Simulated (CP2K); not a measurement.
**CH4F2Si (SMILES C[SiH](F)F) at 3 levels**

Aim: a comparison of 3 runs (B3LYP/6-31G*, AM1, PM6) of CH4F2Si. 

The calculation is run with CP2K 2026.2.

3 further runs of the same task are left out: 3 set aside as unsound or not needed.

## 1. The structure to begin with

The species is CH4F2Si (8 atoms), meant as a singlet with charge 0. SMILES: `C[SiH](F)F`. The C1–Si2 distance was set to 2.392 Å, away from the relaxed value.

Bond lengths: Si2–F3 1.591 Å, Si2–F4 1.591 Å, C1–H5 1.092 Å, C1–H6 1.093 Å, C1–H7 1.093 Å, Si2–H8 1.477 Å. Angles: F3–Si2–F4 106.8°, F3–Si2–H8 107.6°, F4–Si2–H8 107.6°, H5–C1–H6 108.3°, H5–C1–H7 108.3°, H6–C1–H7 108.2°. A long bond or contact: C1–Si2 2.392 Å.

## 2. The energy at B3LYP/6-31G(d) (spherical functions) (run 1)

molecule.xyz

```xyz
8

C     -0.602015     1.378759    -0.281288
Si     0.329300    -0.775200     0.180600
F      1.916300    -0.678300     0.226700
F     -0.035400    -1.783900    -0.994000
H     -0.228315     1.766059    -1.231988
H     -0.337615     2.088059     0.506712
H     -1.691715     1.321459    -0.337988
H     -0.118100    -1.385700     1.449000
```

molecule.inp

```
&GLOBAL
  PROJECT_NAME molecule
  RUN_TYPE ENERGY
  PRINT_LEVEL MEDIUM
&END GLOBAL

&FORCE_EVAL
  METHOD Quickstep
  &DFT
    BASIS_SET_FILE_NAME ./6_31gs.basis
    POTENTIAL_FILE_NAME POTENTIAL
    &QS
      METHOD GAPW
      EPS_DEFAULT 1.0E-10
    &END QS
    &MGRID
      CUTOFF 280
      REL_CUTOFF 50
      NGRIDS 4
    &END MGRID
    &POISSON
      PERIODIC NONE
      POISSON_SOLVER MULTIPOLE
    &END POISSON
    &SCF
      SCF_GUESS ATOMIC
      EPS_SCF 1.0E-06
      MAX_SCF 30
      &OT
        MINIMIZER DIIS
        PRECONDITIONER FULL_ALL
      &END OT
      &OUTER_SCF
        EPS_SCF 1.0E-06
        MAX_SCF 5
      &END OUTER_SCF
    &END SCF
    &XC
      &XC_FUNCTIONAL
        &HYB_GGA_XC_B3LYP
        &END HYB_GGA_XC_B3LYP
      &END XC_FUNCTIONAL
      &HF
        FRACTION 0.2
        &SCREENING
          EPS_SCHWARZ 1.0E-10
        &END SCREENING
        &MEMORY
          MAX_MEMORY 1050
        &END MEMORY
      &END HF
    &END XC
    &PRINT
      &MOMENTS
        PERIODIC F
        REFERENCE COM
        MAX_MOMENT 1
      &END MOMENTS
      &MO_CUBES
        NLUMO 3
        NHOMO -1
        WRITE_CUBE F
      &END MO_CUBES
      &LOWDIN ON
      &END LOWDIN
      &HIRSHFELD OFF
      &END HIRSHFELD
    &END PRINT
  &END DFT
  &SUBSYS
    &CELL
      ABC 10.6 10.9 9.7
      PERIODIC NONE
    &END CELL
    &TOPOLOGY
      COORD_FILE_NAME molecule.xyz
      COORD_FILE_FORMAT XYZ
      &CENTER_COORDINATES
      &END CENTER_COORDINATES
    &END TOPOLOGY
    &KIND C
      BASIS_SET 6-31Gs
      POTENTIAL ALL
      LEBEDEV_GRID 194
      RADIAL_GRID 100
    &END KIND
    &KIND Si
      BASIS_SET 6-31Gs
      POTENTIAL ALL
      LEBEDEV_GRID 194
      RADIAL_GRID 100
    &END KIND
    &KIND F
      BASIS_SET 6-31Gs
      POTENTIAL ALL
      LEBEDEV_GRID 194
      RADIAL_GRID 100
    &END KIND
    &KIND H
      BASIS_SET 6-31Gs
      POTENTIAL ALL
      LEBEDEV_GRID 194
      RADIAL_GRID 100
    &END KIND
  &END SUBSYS
&END FORCE_EVAL
```

The run is started by

```
OMP_NUM_THREADS=1 cp2k.psmp -i molecule.inp > molecule.out 2>&1
```

Output:

```text
CP2K| version string:                                       CP2K version 2026.2
[...]
 GLOBAL| Method name                                                        CP2K
[...]
 GLOBAL| Run type                                                         ENERGY
[...]
 DFT| Spin restricted Kohn-Sham (RKS) calculation                            RKS
 DFT| Multiplicity                                                             1
[...]
 DFT| Charge                                                                   0
[...]
 FUNCTIONAL| HYB_GGA_XC_B3LYP:
[...]
 QS| Method:                                                                GAPW
[...]
 QS| Density cutoff [a.u.]:                                                140.0
[...]
 QS| Relative density cutoff [a.u.]:                                        25.0
[...]
                             - Atoms:                                          8
[...]
                             - Spherical basis functions:                     68
[...]
 Number of electrons:                                                         42
[...]
     1 OT DIIS     0.15E+00    3.6     0.39387325      -507.0127960722 -5.07E+02
[...]
     4 OT DIIS     0.15E+00    1.2     0.00000057      -529.7708451387 -4.53E-10
  *** SCF run converged in     4 steps ***
[...]
  Overlap energy of the core charge distribution:               0.00000257876622
  Self energy of the core charge distribution:               -369.54182906885268
  Core Hamiltonian energy:                                   -176.44673173070095
  Hartree energy:                                              87.71270758142177
  Exchange-correlation energy:                                -13.16288567351699
  Hartree-Fock Exchange energy:                                -9.42477374391057
[...]
 ENERGY| Total FORCE_EVAL ( QS ) energy [hartree]           -529.770845138722393
[...]
```

Wall time 45 s (1 thread of Arm Neoverse V2, shared host); peak memory 0.64 GiB.

## 3. The energy at AM1 (run 2)

qs.inp

```
&GLOBAL
    PROJECT qs
    RUN_TYPE ENERGY
    PRINT_LEVEL MEDIUM
&END GLOBAL
&FORCE_EVAL
    METHOD QS
    &DFT
        CHARGE 0
        MULTIPLICITY 1
        &QS
            METHOD AM1
            EPS_DEFAULT 1.0E-10
            &SE
                &COULOMB
                    CUTOFF [angstrom] 50
                    RC_RANGE [angstrom] 0
                &END COULOMB
                &EXCHANGE
                    CUTOFF [angstrom] 50
                    RC_RANGE [angstrom] 0
                &END EXCHANGE
            &END SE
        &END QS
        &POISSON
            PERIODIC NONE
            POISSON_SOLVER ANALYTIC
        &END POISSON
        &SCF
            SCF_GUESS ATOMIC
            EPS_SCF 1.0E-07
            MAX_SCF 150
            ADDED_MOS 2
            &DIAGONALIZATION
                ALGORITHM STANDARD
            &END DIAGONALIZATION
            &MIXING
                METHOD DIRECT_P_MIXING
                ALPHA 0.4
            &END MIXING
        &END SCF
        &PRINT
            &MOMENTS
                PERIODIC F
                REFERENCE COM
                MAX_MOMENT 1
            &END MOMENTS
            &MO ON
                ENERGIES T
                OCCUPATION_NUMBERS T
                NDIGITS 6
                &EACH
                    QS_SCF 0
                &END EACH
                ADD_LAST NUMERIC
            &END MO
            &HIRSHFELD OFF
            &END HIRSHFELD
        &END PRINT
    &END DFT
    &SUBSYS
        &CELL
            ABC [angstrom] 13.6 13.9 12.7
            PERIODIC NONE
        &END CELL
        &COORD
            C     -0.602015     1.378759    -0.281288
            Si     0.329300    -0.775200     0.180600
            F      1.916300    -0.678300     0.226700
            F     -0.035400    -1.783900    -0.994000
            H     -0.228315     1.766059    -1.231988
            H     -0.337615     2.088059     0.506712
            H     -1.691715     1.321459    -0.337988
            H     -0.118100    -1.385700     1.449000
        &END COORD
        &TOPOLOGY
            &CENTER_COORDINATES
            &END CENTER_COORDINATES
        &END TOPOLOGY
    &END SUBSYS
&END FORCE_EVAL
```

The run is started by

```
OMP_NUM_THREADS=1 cp2k.psmp -i qs.inp -o qs.out
```

Output:

```text
CP2K| version string:                                       CP2K version 2026.2
[...]
 GLOBAL| Method name                                                        CP2K
[...]
 GLOBAL| Run type                                                         ENERGY
[...]
                             - Atoms:                                          8
[...]
                             - Spherical basis functions:                     20
[...]
 Number of electrons:                                                         26
[...]
     1 P_Mix/Diag. 0.40E+00    0.0     0.86043916       -40.9236445245 -4.09E+01
[...]
    18 DIIS/Diag.  0.46E-07    0.0     0.00000005       -45.5674728759 -6.39E-14
  *** SCF run converged in    18 steps ***
  Core-core repulsion energy [eV]:                           1490.33192165219839
  Core Hamiltonian energy [eV]:                             -2075.43067779967623
  Two-electron integral energy [eV]:                        -1309.71047930519035
  Electronic energy [eV]:                                   -2730.28591745227141
  Total energy [eV]:                                        -1239.95399580007302
  Atomic reference energy [eV]:                              1232.77085732109981
  Heat of formation [kcal/mol]:                              -165.64712160170157
[...]
 SE_DIPOLE| Moment [Debye]          0.97922969      -0.79247992      -0.84787228
 SE_DIPOLE| Derivative [a.u.]       0.00000000       0.00000000       0.00000000
 ENERGY| Total FORCE_EVAL ( QS ) energy [hartree]            -45.567472875927223
[...]
```

Wall time 0.22 s (1 thread of Arm Neoverse V2, shared host).

## 4. A single-point energy at PM6 (run 3)

gas.inp

```
&global
    project_name gas
    run_type ENERGY
    print_level MEDIUM
&end global

&force_eval
    method QUICKSTEP
    &dft
        charge 0
        multiplicity 1
        &qs
            method PM6
            eps_default 1.0E-10
            &se
                &coulomb
                    cutoff [angstrom] 50
                    rc_range [angstrom] 0
                &end coulomb
                &exchange
                    cutoff [angstrom] 50
                    rc_range [angstrom] 0
                &end exchange
            &end se
        &end qs
        &poisson
            periodic NONE
            poisson_solver ANALYTIC
        &end poisson
        &scf
            scf_guess ATOMIC
            eps_scf 1.0E-06
            max_scf 100
            added_mos 8
            &diagonalization
                algorithm STANDARD
            &end diagonalization
            &mixing
                method DIRECT_P_MIXING
                alpha 0.4
            &end mixing
        &end scf
        &print
            &moments
                periodic F
                reference COM
                max_moment 1
            &end moments
            &mo ON
                energies T
                occupation_numbers T
                ndigits 6
                &each
                    qs_scf 0
                &end each
                add_last NUMERIC
            &end mo
            &hirshfeld OFF
            &end hirshfeld
        &end print
    &end dft
    # structure
    &subsys
        # vacuum box
        &cell
            abc [angstrom] 19.6 19.9 18.7
            periodic NONE
        &end cell
        &coord
            C      9.085692    11.176679     8.960206
            Si    10.017008     9.022720     9.422094
            F     11.604008     9.119620     9.468194
            F      9.652308     8.014020     8.247494
            H      9.459393    11.563979     8.009506
            H      9.350092    11.885980     9.748206
            H      7.995993    11.119380     8.903506
            H      9.569608     8.412220    10.690494
        &end coord
    &end subsys
&end force_eval
```

The run is started by

```
OMP_NUM_THREADS=1 cp2k.psmp -i gas.inp > gas.out 2>&1
```

Output:

```text
CP2K| version string:                                       CP2K version 2026.2
[...]
 GLOBAL| Method name                                                        CP2K
[...]
 GLOBAL| Run type                                                         ENERGY
[...]
                             - Atoms:                                          8
[...]
                             - Spherical basis functions:                     25
[...]
 Number of electrons:                                                         26
[...]
     1 P_Mix/Diag. 0.40E+00    0.0     0.84885499       -39.1560022684 -3.92E+01
[...]
    18 DIIS/Diag.  0.62E-07    0.0     0.00000026       -43.9015630353 -4.09E-12
  *** SCF run converged in    18 steps ***
  Core-core repulsion energy [eV]:                           1378.05070355753605
  Core Hamiltonian energy [eV]:                             -1998.58042006110963
  Two-electron integral energy [eV]:                        -1148.18513430516646
  Electronic energy [eV]:                                   -2572.67298721369298
  Total energy [eV]:                                        -1194.62228365615692
  Atomic reference energy [eV]:                              1187.71929482109977
  Heat of formation [kcal/mol]:                              -159.18671682623395
[...]
 SE_DIPOLE| Moment [Debye]          0.88983112      -0.26915991      -1.17901347
 SE_DIPOLE| Derivative [a.u.]       0.00000000       0.00000000       0.00000000
 ENERGY| Total FORCE_EVAL ( QS ) energy [hartree]            -43.901563035292867
[...]
```

It took 0.22 s on 1 thread of Arm Neoverse V2, shared host.

## 5. The series

| run | level | scheme | SCF convergence threshold | energy (Eh) | dipole moment (D) | HOMO energy (eV) | LUMO energy (eV) | wall time |
| --- | --- | --- | --- | --- | --- | --- | --- | --- |
| 1 | B3LYP/6-31G* (spherical functions) | GAPW | 1e-06 | -529.770845 | 1.54 | -7.83 | 0.12 | 45 s |
| 2 | AM1 | – | 1e-07 | -45.567473 | 1.52 | -10.12 | 0.03 | 0.22 s |
| 3 | PM6 | – | 1e-06 | -43.901563 | 1.50 | -9.67 | -0.21 | 0.22 s |

## 6. What came out

```
                quantity            value
     run 3: total energy     -43.90156 Eh
    run 3: dipole moment           1.50 D
      run 3: HOMO energy         -9.67 eV
      run 3: LUMO energy         -0.21 eV
    run 3: HOMO–LUMO gap          9.47 eV
run 3: heat of formation  -159.2 kcal/mol
```

The dipole moment (its size) runs from 1.50 D (PM6) to 1.54 D (B3LYP/6-31G*). The two ends differ in method and basis and Hamiltonian. The HOMO–LUMO gap runs from 7.94 eV (B3LYP/6-31G*) to 10.15 eV (AM1). Force-field and semi-empirical energies have zeros of their own, so their totals don't compare. All runs together took 45 s, the longest 45 s.
